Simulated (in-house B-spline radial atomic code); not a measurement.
**Fr⁺: ionisation energy by several methods**

One table from this session's results is given with a row withheld; the runs are named, their logs left out.

Program: in-house B-spline radial atomic code version 1. Level of theory: scalar-relativistic (X2C), several functionals, spin-polarised; spherical all-electron atom at the radial basis limit. These are calculated values, not measurements, unless marked.

**What is computed**

| Quantity | Value |
| --- | --- |
| element | francium (Z = 87) |
| charge | +1 |
| electrons | 86 |
| configuration | [Xe] 4f14 5d10 6s2 6p6 |
| nucleus | Fermi, rms radius 5.695 fm |

Outer shells as boxes (Hund's rule):

[Xe] 4f14 5d10 6s2 6p6
```
[Xe] core
4f [↑↓][↑↓][↑↓][↑↓][↑↓][↑↓][↑↓]
5d [↑↓][↑↓][↑↓][↑↓][↑↓]
6s [↑↓]
6p [↑↓][↑↓][↑↓]
```

Where spins are not typed, each open shell is filled with up spins first.

Set-up of the first run:

The run's settings:

```ini
Z = 87
electrons = 86.0
configuration = [Xe] 4f14 5d10 6s2 6p6
hamiltonian = x2c
method = tpss,tpss
spin_polarised = True
nucleus = fermi
rms_radius = 5.6951
mass_number = 223
atomic_mass = 223.019734241
speed_of_light = 137.035999084
```

Steps of the session up to this table: TPSS, a meta-GGA; BP86, a GGA; revTPSS, a meta-GGA; PW91, a GGA; Hartree-Fock; RPBE, a GGA.

One of the session's tables, all rows but one given; the rest of the session is left out.

```
      method  ΔSCF (eV)
        BP86          ?
        PW91     22.002
        RPBE     21.877
        TPSS     22.019
     revTPSS     22.049
Hartree-Fock     21.265
```

**Question.** Estimate the row for BP86.

The run gave: ΔSCF (eV): 22.064. In the column «ΔSCF (eV)» it is the highest.

Members of this set that are not shown: 12 used exact exchange with fractional occupations of an open shell, which is unsound here.

Run times: 6 timed runs behind this took 0.73 to 1.2 s of wall time each (median 0.94 s), on one thread (processor not recorded).
